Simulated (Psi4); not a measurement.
# CAM-B3LYP/def2-TZVP run of GeClF (SMILES [F][Ge][Cl])

What is the vertical singlet–triplet gap of GeClF at CAM-B3LYP/def2-TZVP? 

The results are computed with Psi4 1.11.

## (1) The structure to begin with

GeClF has 3 atoms, charge 0, and is taken as a singlet. As SMILES, `[F][Ge][Cl]`. The shape is that of a PBE0-D4/def2-TZVP optimisation.

Bond lengths: F1–Ge2 1.748 Å, Ge2–Cl3 2.180 Å. Angles: F1–Ge2–Cl3 98.3°.

## (2) A single-point energy at CAM-B3LYP/def2-TZVP

clfge.xyz reads:

```xyz
3
ClFGe
F      0.110400     1.418700     0.206200
Ge    -0.762800     0.035600    -0.410300
Cl     0.641600    -1.519100     0.191000
```

clfge_ase.py reads:

```python
import numpy as np
from ase.calculators.psi4 import Psi4
from ase.io import read

atoms = read('clfge.xyz')
calc = Psi4(atoms=atoms, method='cam-b3lyp', basis='def2-TZVP', memory='2200MB', num_threads=1, charge=0, multiplicity=1, label='calc')
calc.psi4.set_options({'puream': True, 'e_convergence': 1e-09, 'd_convergence': 1e-08, 'scf_type': 'pk', 'dft_radial_points': 99, 'dft_spherical_points': 590})
atoms.calc = calc

print(f'energy: {atoms.get_potential_energy():.6f} eV')
```

The run is started by

```sh
$ python clfge_ase.py
```

calc.dat:

```text
[...]
  Running in c1 symmetry.
[...]
  Nuclear repulsion =  246.377351934708940
[...]
  Multiplicity = 1
[...]
  Nalpha       = 29
  Nbeta        = 29
[...]
    Number of basis functions: 116
[...]
   @RKS iter   1: -2635.97268396990830   -2.47416e+00   2.54027e-02 ADIIS/DIIS
[...]
   @RKS iter  12: -2637.30505273387189   -5.45697e-12   5.69394e-09 DIIS
[...]
    Orbital Energies [Eh]
    ---------------------
    Doubly Occupied:
       1A   -398.874157     2A   -101.587379     3A    -49.907030
       4A    -44.431417     5A    -44.429447     6A    -44.428448
       7A    -24.737439     8A     -9.521901     9A     -7.280842
      10A     -7.278133    11A     -7.276639    12A     -6.351864
      13A     -4.528673    14A     -4.523372    15A     -4.519929
      16A     -1.358732    17A     -1.348932    18A     -1.348760
      19A     -1.346063    20A     -1.341728    21A     -1.229804
      22A     -0.900711    23A     -0.617101    24A     -0.503713
      25A     -0.496934    26A     -0.484397    27A     -0.402443
      28A     -0.395445    29A     -0.358439
[...]
  @RKS Final Energy: -2637.30505273387189
   => Energetics <=
    Nuclear Repulsion Energy =            246.3773519347089405
    One-Electron Energy =               -4160.6675696080965281
    Two-Electron Energy =                1368.3069991738905173
    DFT Exchange-Correlation Energy =     -91.3218342343747196
    Empirical Dispersion Energy =           0.0000000000000000
    VV10 Nonlocal Energy =                  0.0000000000000000
    Total Energy =                      -2637.3050527338723441
[...]
 Multipole Moments:
 ------------------------------------------------------------------------------------
     Multipole            Electronic (a.u.)      Nuclear  (a.u.)        Total (a.u.)
 ------------------------------------------------------------------------------------
 L = 1.  Multiply by 2.5417464519 to convert [e a0] to [Debye]
 Dipole X            :         -4.4805474            3.6612873           -0.8192600
 Dipole Y            :          2.2744131           -2.3487300           -0.0743169
 Dipole Z            :         -2.1956862            1.7435919           -0.4520943
 Magnitude           :                                                    0.9386689
[...]
```

The script printed:

```text
energy: -71764.725854 eV
```

Wall time 16 s (1 thread of Intel Xeon Platinum 8488C (Sapphire Rapids), shared host); peak memory 0.94 GiB.

## (3) The triplet at the same level

clfge.json reads:

```json
{
  "schema_name": "qcschema_input",
  "schema_version": 1,
  "molecule": {
    "schema_name": "qcschema_molecule",
    "schema_version": 2,
    "symbols": ["F", "Ge", "Cl"],
    "geometry": [0.20862576, 2.68095445, 0.38966153, -1.44148309, 0.06727425, -0.77535463, 1.21244828, -2.87068296, 0.36093769],
    "molecular_charge": 0,
    "molecular_multiplicity": 3,
    "fix_symmetry": "c1"
  },
  "driver": "energy",
  "model": {
    "method": "cam-b3lyp",
    "basis": "def2-TZVP"
  },
  "keywords": {
    "reference": "uks",
    "puream": true,
    "e_convergence": 1e-09,
    "d_convergence": 1e-08,
    "scf_type": "pk",
    "dft_radial_points": 99,
    "dft_spherical_points": 590,
    "maxiter": 100,
    "scf_properties": ["WIBERG_LOWDIN_INDICES", "QUADRUPOLE", "DIPOLE"]
  }
}
```

The run is started by

```sh
$ psi4 --qcschema clfge.json -n 1 --memory 2200MB
```

stdout:

```text
[...]
  Running in c1 symmetry.
[...]
  Nuclear repulsion =  246.377351970160703
[...]
  Multiplicity = 3
[...]
  Nalpha       = 30
  Nbeta        = 28
[...]
    Number of basis functions: 116
[...]
   @UKS iter   1: -2635.50745450720478   -2.00893e+00   2.65152e-02 DIIS/ADIIS
[...]
   @UKS iter  18: -2637.18418033570151   -3.18323e-12   2.11341e-09 DIIS
[...]
   @S^2 Observed:                2.005964152E+00
[...]
    Orbital Energies [Eh]
    ---------------------
    Alpha Occupied:
       1A   -398.878320     2A   -101.621468     3A    -49.911193
       4A    -44.434877     5A    -44.434213     6A    -44.433734
       7A    -24.752861     8A     -9.553925     9A     -7.318532
      10A     -7.307872    11A     -7.307751    12A     -6.358143
      13A     -4.533194    14A     -4.530378    15A     -4.528998
      16A     -1.368213    17A     -1.354880    18A     -1.353308
      19A     -1.352554    20A     -1.350557    21A     -1.243701
      22A     -0.929696    23A     -0.641366    24A     -0.524845
      25A     -0.511303    26A     -0.504260    27A     -0.426993
      28A     -0.418183    29A     -0.405324    30A     -0.242512
    Alpha Virtual:
[...]
  @UKS Final Energy: -2637.18418033570151
   => Energetics <=
    Nuclear Repulsion Energy =            246.3773519701607029
    One-Electron Energy =               -4159.9028208472282131
    Two-Electron Energy =                1367.6400793137199798
    DFT Exchange-Correlation Energy =     -91.2987907723542378
    Empirical Dispersion Energy =           0.0000000000000000
    VV10 Nonlocal Energy =                  0.0000000000000000
    Total Energy =                      -2637.1841803357015124
  UHF NO Occupations:
  HONO-2 :   28  A 1.9981081
  HONO-1 :   29  A 1.0000000
[...]
 Multipole Moments:
 ------------------------------------------------------------------------------------
     Multipole            Electronic (a.u.)      Nuclear  (a.u.)        Total (a.u.)
 ------------------------------------------------------------------------------------
 L = 1.  Multiply by 2.5417464519 to convert [e a0] to [Debye]
 Dipole X            :         -4.8576458            4.0496531           -0.8079926
 Dipole Y            :          2.1102887           -2.3583850           -0.2480962
 Dipole Z            :         -0.0000000           -0.0000000           -0.0000000
 Magnitude           :                                                    0.8452241
 L = 2.  Multiply by 1.3450342976 to convert [e a0^2] to [Debye ang]
 Quadrupole XX       :       -123.6106835           99.7587349          -23.8519486
 Quadrupole XY       :         65.0772411          -66.3360577           -1.2588167
[...]
```

The result, in JSON:

```text
{
 "driver": "energy",
 "model": {
  "method": "cam-b3lyp",
  "basis": "def2-TZVP"
 },
 "success": true,
 "return_result": -2637.1841803357015,
 "properties": {
  "calcinfo_nbasis": 116,
  "calcinfo_nmo": 116,
  "calcinfo_nalpha": 30,
  "calcinfo_nbeta": 28,
  "calcinfo_natom": 3,
  "nuclear_repulsion_energy": 246.3773519701607,
  "return_energy": -2637.1841803357015,
  "scf_one_electron_energy": -4159.902820847228,
  "scf_two_electron_energy": 1367.64007931372,
  "scf_xc_energy": -91.29879077235424,
  "scf_dipole_moment": [-0.8079926388284528, -0.24809624351011994, -2.6418913846891365e-15],
  "scf_total_energy": -2637.1841803357015,
  "scf_iterations": 18
 }
}
```

Wall time 29 s (1 thread of Intel Xeon Platinum 8488C (Sapphire Rapids), shared host); peak memory 0.9 GiB.

## (4) Outcome

At CAM-B3LYP/def2-TZVP:

| quantity | value |
| --- | --- |
| singlet: total energy | -2637.30505 Eh |
| singlet: dipole moment | 2.39 D |
| singlet: HOMO energy | -9.75 eV |
| singlet: LUMO energy | -1.83 eV |
| singlet: HOMO–LUMO gap | 7.93 eV |
| triplet: total energy | -2637.18418 Eh |
| triplet: dipole moment | 2.15 D |
| triplet: HOMO energy (highest over α and β) | -6.60 eV |
| triplet: LUMO energy (lowest over α and β) | -5.20 eV |
| triplet: ⟨S²⟩ | 2.006 |
| vertical energy of the triplet above the singlet | 3.289 eV |

In words: At this shape the triplet lies 3.29 eV (76 kcal/mol) above the singlet.
